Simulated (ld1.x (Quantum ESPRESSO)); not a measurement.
# A TM potential for Ho, from input to tests

Do these settings give a usable potential? It is generated, then checked for transferability, scattering, ghosts and hardness.

Method: ld1.x (Quantum ESPRESSO) 7.5, PBEsol, scalar-relativistic.

## 1. Settings

Typed settings, in words:

- element: holmium (Ho, Z = 67)
- type: norm-conserving Troullier–Martins (Kleinman–Bylander form)
- frozen core: [Kr] 4d10
- valence charge: 21
- reference configuration: 4f11 5s2 5p6 5d0 6s2 6p0
- partial waves: 5s (bound): rc 2.00 bohr; 5p (bound): rc 2.10 bohr; 4f (bound): rc 1.40 bohr; 5d (bound, empty): rc 2.05 bohr
- occupied shells without a wave: 6s
- local potential: the d channel
- core correction: a·sin(br)/r model core, default radius (core density twice the valence density)

An earlier all-electron run gives the scale for the radii.

All-electron outer shells of the reference configuration (PBEsol, scalar-relativistic, ld1.x):

```json
{"shell": "4p", "level (eV)": "-302.67", "outermost node (bohr)": "0.27", "outermost maximum (bohr)": "0.51"}
{"shell": "4d", "level (eV)": "-159.03", "outermost node (bohr)": "0.25", "outermost maximum (bohr)": "0.53"}
{"shell": "5s", "level (eV)": "-50.42", "outermost node (bohr)": "0.61", "outermost maximum (bohr)": "1.13"}
{"shell": "5p", "level (eV)": "-25.90", "outermost node (bohr)": "0.66", "outermost maximum (bohr)": "1.29"}
{"shell": "6s", "level (eV)": "-3.81", "outermost node (bohr)": "1.54", "outermost maximum (bohr)": "3.43"}
{"shell": "4f", "level (eV)": "-3.19", "outermost node (bohr)": "–", "outermost maximum (bohr)": "0.53"}
{"shell": "6p", "level (eV)": "-1.13", "outermost node (bohr)": "1.90", "outermost maximum (bohr)": "4.75"}
{"shell": "5d", "level (eV)": "-1.06", "outermost node (bohr)": "0.75", "outermost maximum (bohr)": "2.11"}
```

## 2. Generating the potential

Ho.in

```
 &input
   title='Ho', zed=67., rel=1, dft='PBESOL', iswitch=3,
   config='[Xe] 4f11 5d0 6s2 6p0',
   nld=4, rlderiv=2.30, eminld=-6.0, emaxld=5.0, deld=0.02
 /
 &inputp
   pseudotype=2, tm=.true., lloc=2,
   nlcc=.true.,
   file_pseudopw='Ho.UPF', file_wfcaegen='ae.wfc', file_wfcncgen='nc.wfc', file_beta='beta', file_chi='chi'
 /
4
5S  1  0   2.00   0.00  2.00  2.00  0.0
5P  2  1   6.00   0.00  2.10  2.10  0.0
4F  4  3  11.00   0.00  1.40  1.40  0.0
5D  3  2   0.00   0.00  2.05  2.05  0.0
 &test
   configts(1)='4f11 5s2 5p6 5d0 6s2 6p0'
 /
```

Started as:

```
$ ld1.x < Ho.in > Ho.out
```

Output in Ho.out (without the banner and most projector matrices):

```text
     Program LD1 v.7.5
     --------------------------- All-electron run ----------------------------

     Ho
     scalar relativistic calculation

     atomic number is 67.00
     dft =PBESOL   lsd =0 sic =0 latt =0  beta=0.20 tr2=1.0E-14
     Exchange-correlation= PBESOL
                           (   1   4  10   8   0   0   0)
     mesh =1265 r(mesh) =  99.01857 a.u. xmin = -7.00 dx = 0.01250
     1 Ry =  13.60569312 eV, c = 137.03599908

     n l     nl                  e(Ry)          e(Ha)          e(eV)
     1 0     1S 1( 2.00)     -4077.6071     -2038.8036    -55478.6712
     2 0     2S 1( 2.00)      -682.0641      -341.0320     -9279.9548
     2 1     2P 1( 6.00)      -604.2869      -302.1434     -8221.7421
     3 0     3S 1( 2.00)      -152.3181       -76.1590     -2072.3932
     3 1     3P 1( 6.00)      -128.5556       -64.2778     -1749.0882
     4 0     4S 1( 2.00)       -30.0656       -15.0328      -409.0635
     4 1     4P 1( 6.00)       -22.2458       -11.1229      -302.6697
     3 2     3D 1(10.00)       -98.4044       -49.2022     -1338.8605
     5 0     5S 1( 2.00)        -3.7056        -1.8528       -50.4178
     5 1     5P 1( 6.00)        -1.9033        -0.9517       -25.8962
     4 2     4D 1(10.00)       -11.6885        -5.8443      -159.0303
     4 3     4F 1(11.00)        -0.2342        -0.1171        -3.1868
     5 2     5D 1( 0.00)        -0.0778        -0.0389        -1.0587
     6 0     6S 1( 2.00)        -0.2797        -0.1399        -3.8059
     6 1     6P 1( 0.00)        -0.0828        -0.0414        -1.1269

     final scf error:  9.7E-15 reached in  30 iterations

     Etot =  -25224.498643 Ry,  -12612.249321 Ha, -343196.787714 eV

     Ekin =   27281.050654 Ry,   13640.525327 Ha,  371177.603277 eV
     Encl =  -61828.697018 Ry,  -30914.348509 Ha, -841222.277822 eV
     Eh   =    9855.420429 Ry,    4927.710215 Ha,  134089.825957 eV
     Exc  =    -532.272708 Ry,    -266.136354 Ha,   -7241.939126 eV

     normalization and overlap integrals

     s(1S/1S) =  1.000000  <r> =   0.0207  <r2> =    0.0006  r(max) =   0.0132
     s(2S/2S) =  1.000000  <r> =   0.0881  <r2> =    0.0092  r(max) =   0.0749
     s(2P/2P) =  1.000000  <r> =   0.0781  <r2> =    0.0074  r(max) =   0.0605
     s(3S/3S) =  1.000000  <r> =   0.2299  <r2> =    0.0604  r(max) =   0.2113
     s(3P/3P) =  1.000000  <r> =   0.2289  <r2> =    0.0607  r(max) =   0.2086
     s(4S/4S) =  1.000000  <r> =   0.5189  <r2> =    0.3040  r(max) =   0.4821
     s(4P/4P) =  1.000000  <r> =   0.5503  <r2> =    0.3446  r(max) =   0.5068
     s(3D/3D) =  1.000000  <r> =   0.2079  <r2> =    0.0507  r(max) =   0.1687
     s(5S/5S) =  1.000000  <r> =   1.2765  <r2> =    1.8369  r(max) =   1.1278
     s(5P/5P) =  1.000000  <r> =   1.5214  <r2> =    2.6431  r(max) =   1.2941
     s(4D/4D) =  1.000000  <r> =   0.5966  <r2> =    0.4134  r(max) =   0.5261
     s(4F/4F) =  1.000001  <r> =   0.8560  <r2> =    1.0308  r(max) =   0.5261
     s(5D/5D) =  1.000000  <r> =   3.5465  <r2> =   16.4025  r(max) =   2.1071
     s(6S/6S) =  1.000000  <r> =   4.0473  <r2> =   18.6789  r(max) =   3.4308
     s(6P/6P) =  1.000000  <r> =   5.8534  <r2> =   39.7455  r(max) =   4.7484

     ------------------------ End of All-electron run ------------------------

     --------------------- Generating NC pseudopotential ---------------------

      Generating local pot.: lloc=2, matching radius rcloc =   2.0500

      Computing core charge for nlcc:

       r > 0.72 : true rho core
       r < 0.72 : rho core = a sin(br)/r    a=  59.73  b=   3.61

      Integrated core pseudo-charge :  18.48

      Wfc   5S  rcut= 2.004  Using Troullier-Martins method

      Wfc   5P  rcut= 2.107  Using Troullier-Martins method

      Wfc   4F  rcut= 1.412  Using Troullier-Martins method

     ------------------- End of pseudopotential generation -------------------

     [... the all-electron block is printed once more ...]


     Computing logarithmic derivative in   2.31423
     Computing logarithmic derivative in   2.31423
     Computing the partial wave expansion
     R is outside the sphere for l=    0 j= 0.00
     R is outside the sphere for l=    1 j= 0.00
       no projector for channel:   2
     R is outside the sphere for l=    3 j= 0.00

     ---------------------- Testing the pseudopotential ----------------------

     Ho
     scalar relativistic calculation

     atomic number is 67.00   valence charge is 21.00
     dft =PBESOL   lsd =0 sic =0 latt =0  beta=0.20 tr2=1.0E-14
     mesh =1265 r(mesh) =  99.01857 xmin = -7.00 dx = 0.01250

     n l     nl             e AE (Ry)        e PS (Ry)    De AE-PS (Ry)
     4 3     4F   1(11.00)       -0.23422       -0.23422       -0.00000
     1 0     5S   1( 2.00)       -3.70564       -3.70564       -0.00000
     2 1     5P   1( 6.00)       -1.90334       -1.90334        0.00000
     3 2     5D   1( 0.00)       -0.07781       -0.07781       -0.00000
     2 0     6S   1( 2.00)       -0.27972       -0.25938       -0.02034  !
     3 1     6P   1( 0.00)       -0.08283       -0.09064        0.00781  !

     eps = 5.0E-15  iter = 20

     Etot =  -25224.498643 Ry,  -12612.249321 Ha, -343196.787714 eV
     Etotps =  -378.932042 Ry,    -189.466021 Ha,   -5155.633079 eV

     Ekin =     336.689099 Ry,     168.344550 Ha,    4580.888562 eV
     Encl =    -686.217830 Ry,    -343.108915 Ha,   -9336.469204 eV
     Ehrt =     314.165283 Ry,     157.082642 Ha,    4274.436431 eV
     Ecxc =     -94.205317 Ry,     -47.102659 Ha,   -1281.728637 eV
     (Ecc =     -48.721680 Ry,     -24.360840 Ha,    -662.892227 eV)
     Epseu=    -249.363278 Ry,    -124.681639 Ha,   -3392.760231 eV

     ---------------------- End of pseudopotential test ----------------------
```

Run time: 2.4 s. Hardware: 1 thread, shared host. This counts the later configuration tests of the new file too.

All-electron and pseudo partial waves u(r) = r·R(r), from the program's wave files:

```csv
r (bohr),4f AE,4f PS
0.105,0.1080,0.0063
0.210,0.4926,0.0860
0.315,0.8537,0.3335
0.420,1.0496,0.7211
0.525,1.1006,1.0795
0.630,1.0656,1.2512
0.735,0.9897,1.2185
0.840,0.8994,1.0699
0.945,0.8081,0.8997
1.050,0.7220,0.7574
1.155,0.6435,0.6520
1.260,0.5733,0.5741
1.365,0.5110,0.5110
1.470,0.4560,0.4560
1.575,0.4077,0.4077
1.680,0.3651,0.3651
1.785,0.3277,0.3277
1.890,0.2947,0.2947
1.995,0.2656,0.2656
2.100,0.2399,0.2399
2.205,0.2172,0.2172
2.310,0.1970,0.1970
2.415,0.1791,0.1791
2.520,0.1632,0.1632
2.625,0.1490,0.1490
2.730,0.1364,0.1364
```

## 3. Configuration tests

Ho.test.in

```
 &input
   title='Ho', zed=67., rel=1, dft='PBESOL', iswitch=2,
   config='[Xe] 4f11 5d0 6s2 6p0'
 /
 &test
   file_pseudo='Ho.UPF', nconf=8,
   configts(1)='4f11 5s2 5p6 5d0 6s2 6p0',
   configts(2)='4f11 5s2 5p6 5d0 6s1 6p0',
   configts(3)='4f11 5s2 5p6 5d0 6s0 6p0',
   configts(4)='4f10 5s2 5p6 5d0 6s0 6p0',
   configts(5)='4f10 5s2 5p6 5d1 6s1 6p0',
   configts(6)='4f12 5s2 5p6 5d0 6s0 6p0',
   configts(7)='4f11 5s2 5p6 5d0 6s0 6p1',
   configts(8)='4f11 5s2 5p6 5d0 6s1 6p1'
 /
```

Started as:

```
$ ld1.x < Ho.test.in > Ho.test.out
```

Ho.test.out, the pseudopotential blocks, each with the warnings that came before it:

```text
     ---------------------- Testing the pseudopotential ----------------------

     Ho
     scalar relativistic calculation

     atomic number is 67.00   valence charge is 21.00
     dft =PBESOL   lsd =0 sic =0 latt =0  beta=0.20 tr2=1.0E-14
     mesh =1265 r(mesh) =  99.01857 xmin = -7.00 dx = 0.01250

     n l     nl             e AE (Ry)        e PS (Ry)    De AE-PS (Ry)
     4 3     4F   1(11.00)       -0.23422       -0.23422       -0.00000
     1 0     5S   1( 2.00)       -3.70564       -3.70564       -0.00000
     2 1     5P   1( 6.00)       -1.90334       -1.90334        0.00000
     3 2     5D   1( 0.00)       -0.07781       -0.07781       -0.00000
     2 0     6S   1( 2.00)       -0.27972       -0.25938       -0.02034  !
     3 1     6P   1( 0.00)       -0.08283       -0.09064        0.00781  !

     eps = 9.7E-15  iter = 20

     Etot =  -25224.498643 Ry,  -12612.249321 Ha, -343196.787714 eV
     Etotps =  -378.932042 Ry,    -189.466021 Ha,   -5155.633079 eV

     Ekin =     336.689099 Ry,     168.344550 Ha,    4580.888562 eV
     Encl =    -686.217830 Ry,    -343.108915 Ha,   -9336.469214 eV
     Ehrt =     314.165284 Ry,     157.082642 Ha,    4274.436439 eV
     Ecxc =     -94.205317 Ry,     -47.102659 Ha,   -1281.728638 eV
     (Ecc =     -48.721680 Ry,     -24.360840 Ha,    -662.892227 eV)
     Epseu=    -249.363277 Ry,    -124.681639 Ha,   -3392.760228 eV

     ---------------------- End of pseudopotential test ----------------------

     ---------------------- Testing the pseudopotential ----------------------

     Ho
     [...]
     n l     nl             e AE (Ry)        e PS (Ry)    De AE-PS (Ry)
     4 3     4F   1(11.00)       -0.71335       -0.70354       -0.00980  !
     1 0     5S   1( 2.00)       -4.19017       -4.17828       -0.01188  !
     2 1     5P   1( 6.00)       -2.38671       -2.37547       -0.01124  !
     3 2     5D   1( 0.00)       -0.49837       -0.50103        0.00267
     2 0     6S   1( 1.00)       -0.65706       -0.64608       -0.01098  !
     3 1     6P   1( 0.00)       -0.39781       -0.43597        0.03815  !

     eps = 9.9E-15  iter = 16

     Etot =  -25224.033918 Ry,  -12612.016959 Ha, -343190.464806 eV
     Etotps =  -378.484020 Ry,    -189.242010 Ha,   -5149.537427 eV
     dEtot_ae =       0.464725 Ry
     dEtot_ps =       0.448022 Ry,   Delta E=       0.016703 Ry

     [...]
     ---------------------- End of pseudopotential test ----------------------

     ---------------------- Testing the pseudopotential ----------------------

     Ho
     [...]
     n l     nl             e AE (Ry)        e PS (Ry)    De AE-PS (Ry)
     4 3     4F   1(11.00)       -1.27202       -1.24492       -0.02710  !
     1 0     5S   1( 2.00)       -4.75600       -4.72375       -0.03226  !
     2 1     5P   1( 6.00)       -2.94826       -2.91893       -0.02933  !
     3 2     5D   1( 0.00)       -0.98869       -0.99138        0.00269
     2 0     6S   1( 0.00)       -1.06666       -1.07548        0.00882  !
     3 1     6P   1( 0.00)       -0.73905       -0.83425        0.09520  !

     eps = 7.3E-15  iter =  9

     Etot =  -25223.174249 Ry,  -12611.587125 Ha, -343178.768425 eV
     Etotps =  -377.625707 Ry,    -188.812854 Ha,   -5137.859485 eV
     dEtot_ae =       1.324393 Ry
     dEtot_ps =       1.306335 Ry,   Delta E=       0.018058 Ry

     [...]
     ---------------------- End of pseudopotential test ----------------------

     Warning: n=4, l=3 expected 0 nodes, found 1
     ---------------------- Testing the pseudopotential ----------------------

     Ho
     [...]
     n l     nl             e AE (Ry)        e PS (Ry)    De AE-PS (Ry)
     4 3     4F   1(10.00)       -2.58273       -2.52545       -0.05728  !
     1 0     5S   1( 2.00)       -5.89423       -5.86434       -0.02989  !
     2 1     5P   1( 6.00)       -4.00925       -3.97071       -0.03854  !
     3 2     5D   1( 0.00)       -1.82868       -1.80827       -0.02041  !
     2 0     6S   1( 0.00)       -1.70456       -1.68289       -0.02167  !
     3 1     6P   1( 0.00)       -1.27998       -1.42472        0.14474  !

     eps = 6.8E-16  iter = 12

     Etot =  -25221.263076 Ry,  -12610.631538 Ha, -343152.765586 eV
     Etotps =  -375.757717 Ry,    -187.878858 Ha,   -5112.444186 eV
     dEtot_ae =       3.235567 Ry
     dEtot_ps =       3.174325 Ry,   Delta E=       0.061242 Ry

     [...]
     ---------------------- End of pseudopotential test ----------------------

     ---------------------- Testing the pseudopotential ----------------------

     Ho
     [...]
     n l     nl             e AE (Ry)        e PS (Ry)    De AE-PS (Ry)
     4 3     4F   1(10.00)       -1.17010       -1.15667       -0.01344  !
     1 0     5S   1( 2.00)       -4.48152       -4.49318        0.01167  !
     2 1     5P   1( 6.00)       -2.62254       -2.61808       -0.00445
     3 2     5D   1( 1.00)       -0.60483       -0.59971       -0.00513  !
     2 0     6S   1( 1.00)       -0.71186       -0.68748       -0.02438  !
     3 1     6P   1( 0.00)       -0.42841       -0.47345        0.04504  !

     eps = 4.9E-15  iter = 18

     Etot =  -25223.646809 Ry,  -12611.823405 Ha, -343185.197930 eV
     Etotps =  -378.109030 Ry,    -189.054515 Ha,   -5144.435425 eV
     dEtot_ae =       0.851833 Ry
     dEtot_ps =       0.823012 Ry,   Delta E=       0.028821 Ry

     [...]
     ---------------------- End of pseudopotential test ----------------------

     ---------------------- Testing the pseudopotential ----------------------

     Ho
     [...]
     n l     nl             e AE (Ry)        e PS (Ry)    De AE-PS (Ry)
     4 3     4F   1(12.00)       -0.26634       -0.27370        0.00736  !
     1 0     5S   1( 2.00)       -3.82892       -3.81708       -0.01184  !
     2 1     5P   1( 6.00)       -2.07357       -2.06954       -0.00403
     3 2     5D   1( 0.00)       -0.33514       -0.36125        0.02611  !
     2 0     6S   1( 0.00)       -0.54230       -0.56430        0.02200  !
     3 1     6P   1( 0.00)       -0.31873       -0.37408        0.05535  !

     eps = 1.6E-15  iter = 13

     Etot =  -25223.909842 Ry,  -12611.954921 Ha, -343188.776677 eV
     Etotps =  -378.345778 Ry,    -189.172889 Ha,   -5147.656550 eV
     dEtot_ae =       0.588800 Ry
     dEtot_ps =       0.586264 Ry,   Delta E=       0.002536 Ry

     [...]
     ---------------------- End of pseudopotential test ----------------------

     ---------------------- Testing the pseudopotential ----------------------

     Ho
     [...]
     n l     nl             e AE (Ry)        e PS (Ry)    De AE-PS (Ry)
     4 3     4F   1(11.00)       -0.81551       -0.75721       -0.05830  !
     1 0     5S   1( 2.00)       -4.29655       -4.23595       -0.06060  !
     2 1     5P   1( 6.00)       -2.49088       -2.43407       -0.05681  !
     3 2     5D   1( 0.00)       -0.57364       -0.54695       -0.02668  !
     2 0     6S   1( 0.00)       -0.71217       -0.67969       -0.03247  !
     3 1     6P   1( 1.00)       -0.45310       -0.46605        0.01294  !

     eps = 8.3E-15  iter = 12

     Etot =  -25223.774950 Ry,  -12611.887475 Ha, -343186.941369 eV
     Etotps =  -378.272124 Ry,    -189.136062 Ha,   -5146.654430 eV
     dEtot_ae =       0.723693 Ry
     dEtot_ps =       0.659919 Ry,   Delta E=       0.063774 Ry

     [...]
     ---------------------- End of pseudopotential test ----------------------

     ---------------------- Testing the pseudopotential ----------------------

     Ho
     [...]
     n l     nl             e AE (Ry)        e PS (Ry)    De AE-PS (Ry)
     4 3     4F   1(11.00)       -0.34271       -0.30630       -0.03641  !
     1 0     5S   1( 2.00)       -3.81828       -3.78096       -0.03732  !
     2 1     5P   1( 6.00)       -2.01483       -1.97928       -0.03555  !
     3 2     5D   1( 0.00)       -0.15467       -0.13389       -0.02078  !
     2 0     6S   1( 1.00)       -0.33956       -0.30371       -0.03585  !
     3 1     6P   1( 1.00)       -0.13158       -0.12575       -0.00583  !

     eps = 6.6E-15  iter = 17

     Etot =  -25224.296249 Ry,  -12612.148124 Ha, -343194.034006 eV
     Etotps =  -378.758588 Ry,    -189.379294 Ha,   -5153.273113 eV
     dEtot_ae =       0.202394 Ry
     dEtot_ps =       0.173454 Ry,   Delta E=       0.028939 Ry

     [...]
     ---------------------- End of pseudopotential test ----------------------
```

Excitation and ionisation energies from 4f11 5s2 5p6 5d0 6s2 6p0, with the error of the potential. A star marks tests that logged a warning.

```csv
valence configuration,charge,ΔE all-electron (eV),error AE − PS (meV)
4f11 5s2 5p6 5d0 6s1 6p0,+1,6.323,+227
4f11 5s2 5p6 5d0 6s0 6p0,+2,18.019,+246
4f10 5s2 5p6 5d0 6s0 6p0 *,+3,44.022,+833
4f10 5s2 5p6 5d1 6s1 6p0,+1,11.590,+392
4f12 5s2 5p6 5d0 6s0 6p0,+1,8.011,+35
4f11 5s2 5p6 5d0 6s0 6p1,+1,9.846,+868
4f11 5s2 5p6 5d0 6s1 6p1,0,2.754,+394
```

## 4. Scattering by logarithmic derivatives

Taken from the files of the generation run. The phase is arctan(r·u′/u) with u = r·R, unwrapped, with energies in Ry. A pole is an energy at which the radial function vanishes at the test radius. The pseudo phase is shifted by a multiple of π to meet the all-electron one at the reference energy. Levels narrower than the energy grid can be missing from the poles. The last column is the largest difference on the grid between −1 and +1 Ry.

| channel | radius (bohr) | reference (Ry) | poles AE | poles PS | window around the reference with phases within 0.05 rad (Ry) | largest difference near zero (rad) |
| --- | --- | --- | --- | --- | --- | --- |
| s | 2.31 | -3.71 | -3.44 | -3.43 | below -0.4 | 0.257 |
| p | 2.31 | -1.90 | -1.28 | -1.31, 4.76 | below 0.2 | 0.115 |
| d | 2.31 | -0.08 | 1.85 | 1.83 | below 4.7 | 0.001 |
| f | 2.31 | -0.23 | -0.14 | -0.14 | below 1.5 | 0.015 |

Phases (rad) along the scan:

| E (Ry) | s AE | s PS | d AE | d PS |
| --- | --- | --- | --- | --- |
| -6.00 | 1.347 | 1.349 | 1.388 | 1.388 |
| -5.48 | 1.322 | 1.324 | 1.379 | 1.379 |
| -4.96 | 1.278 | 1.281 | 1.368 | 1.368 |
| -4.44 | 1.165 | 1.170 | 1.355 | 1.355 |
| -3.92 | -0.185 | -0.171 | 1.339 | 1.339 |
| -3.40 | -1.587 | -1.585 | 1.319 | 1.319 |
| -2.88 | -1.708 | -1.704 | 1.292 | 1.292 |
| -2.36 | -1.766 | -1.759 | 1.256 | 1.255 |
| -1.84 | -1.813 | -1.802 | 1.200 | 1.200 |
| -1.32 | -1.864 | -1.845 | 1.105 | 1.105 |
| -0.80 | -1.928 | -1.897 | 0.905 | 0.904 |
| -0.28 | -2.022 | -1.966 | 0.315 | 0.315 |
| 0.24 | -2.180 | -2.068 | -0.815 | -0.815 |
| 0.76 | -2.496 | -2.239 | -1.292 | -1.293 |
| 1.28 | -3.143 | -2.562 | -1.469 | -1.471 |
| 1.80 | -3.855 | -3.154 | -1.563 | -1.566 |
| 2.32 | -4.226 | -3.786 | -1.628 | -1.632 |
| 2.84 | -4.406 | -4.151 | -1.683 | -1.688 |
| 3.36 | -4.508 | -4.340 | -1.737 | -1.746 |
| 3.88 | -4.573 | -4.450 | -1.800 | -1.816 |
| 4.40 | -4.619 | -4.521 | -1.888 | -1.919 |
| 4.92 | -4.654 | -4.570 | -2.033 | -2.105 |

## 5. Plane-wave convergence, by spherical Bessel functions

A separate test, outside the generator: the pseudo-atom's Hamiltonian at the reference potential is diagonalised in spherical Bessel functions j_l(qr) that vanish at 20 bohr, with q² up to the cutoff.

All-electron valence levels (Ry): 5s -3.7056, 6s -0.2797, 5p -1.9033, 6p -0.0828, 4f -0.2342, 5d -0.0778. The lowest levels of each channel (Ry) by cutoff; the last column sums, over occupied levels, occupation times the distance from the level at 400 Ry. A positive value at high cutoff is not a bound level.

```
cutoff (Ry)     s #1     s #2     p #1     p #2     f #1     d #1  Σ f·Δε (mRy)
          8  -3.6162  -0.2397  -1.7865  -0.0742   0.0973  -0.0407        4565.6
         18  -3.6949  -0.2572  -1.9008  -0.0899   0.0973  -0.0769        3687.3
         35  -3.7035  -0.2589  -1.9033  -0.0906   0.0973  -0.0778        3652.0
         55  -3.7056  -0.2594  -1.9033  -0.0906   0.0973  -0.0778        3646.6
         90  -3.7056  -0.2594  -1.9034  -0.0906   0.0973  -0.0778        3646.3
        140  -3.7056  -0.2594  -1.9034  -0.0906  -0.1026  -0.0778        1448.4
        230  -3.7056  -0.2594  -1.9034  -0.0906  -0.2337  -0.0778           5.6
        400  -3.7056  -0.2594  -1.9034  -0.0906  -0.2342  -0.0778           0.0
```

The sum stays within 10 mRy from 230 Ry and within 1 mRy only somewhere over 300 Ry. The sum leaves out empty levels, which can need more. Ghost test: no level below the all-electron spectrum of its channel (s, p, f, d tested).

## 6. Summary of results

| quantity | value |
| --- | --- |
| cutoffs for 10 and 1 mRy, occupied levels | 230 Ry and over 300 Ry |
| bound ghosts | none found |
| largest miss of a reference level | 277 meV (6s) |
| largest test error (AE − PS) | +868 meV, for 4f11 5s2 5p6 5d0 6s0 6p1 |
| largest phase difference near zero energy, channels read | 0.257 rad |

Already in the reference configuration the 6s level is off by 277 meV; it has no partial wave or projector of its own. The worst unpolarised test, 4f11 5s2 5p6 5d0 6s0 6p1, is off by 868 meV on 9.8 eV; by total energies transferability rates as poor. It counts as very hard, with 230 Ry needed at the looser tolerance. The tighter tolerance needs over 300 Ry, and converged work needs a cutoff nearer that. The slowest occupied level is 4f: taken alone it needs 230 Ry to come within 1 mRy, against 40 Ry for 5s. It is free of bound ghosts as far as tested. All of this concerns the isolated atom, not yet a solid.
